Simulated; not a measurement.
# Ta3N4: the cost of one run

Computed with an electronic-structure code (DFT PBEsol, scalar-relativistic, plane waves, PAW, unless a step's input says otherwise).

## Step 1: Starting point

It takes space group Pm-3m (No. 221, cubic). Conventional cell: a = 4.400 Å, b = 4.400 Å, c = 4.400 Å, α = 90.00°, β = 90.00°, γ = 90.00°. Around Ta (site symmetry 4/mmm) lie 6 N at 2.20 Å. N (site symmetry m-3m) is surrounded by 6 Ta at 2.20 Å. N (site symmetry 4/mmm) is surrounded by 4 Ta at 2.20 Å.

Coordinates:

```xyz
7
Lattice="4.4000 0.0000 0.0000 0.0000 4.4000 0.0000 0.0000 0.0000 4.4000" Properties=species:S:1:pos:R:3 pbc="T T T"
Ta    0.0000    2.2000    2.2000
Ta    2.2000    0.0000    2.2000
Ta    2.2000    2.2000    0.0000
N     2.2000    2.2000    2.2000
N     2.2000    0.0000    0.0000
N     0.0000    2.2000    0.0000
N     0.0000    0.0000    2.2000
```

## Step 2: Relaxing cell and atoms: Ta3N4 defect cell, no spin

input.yaml reads:

```yaml
crystal:
  lattice:
    - [4.4, 0.0, 0.0]
    - [0.0, 4.4, 0.0]
    - [0.0, 0.0, 4.4]
  atoms:
    - { symbol: Ta, position: [0.0, 0.5, 0.5] }
    - { symbol: Ta, position: [0.5, 0.0, 0.5] }
    - { symbol: Ta, position: [0.5, 0.5, 0.0] }
    - { symbol: "N", position: [0.5, 0.5, 0.5] }
    - { symbol: "N", position: [0.5, 0.0, 0.0] }
    - { symbol: "N", position: [0.0, 0.5, 0.0] }
    - { symbol: "N", position: [0.0, 0.0, 0.5] }
scf:
  occupations: { method: gaussian, width: 0.1 }
output:
  forces: true
  stress: false
  eigenvalues: true
hamiltonian:
  xc: pbesol
kpoints:
  mp_grid: { grid: [10, 10, 10] }
relax:
  f_tol: 0.01
  max_steps: 60
  cell: { stress_tol: 0.05 }
```

Launch:

```console
$ dft run input.yaml --threads 4 --pin off --max-ram 10240MiB --backend cpu --events-out ev --progress --plain --runs-dir out
```

Q: Estimate wall time and peak memory on 4 threads of Arm Neoverse N1, shared host.

About 36 s, with a peak of 0.48 GiB.
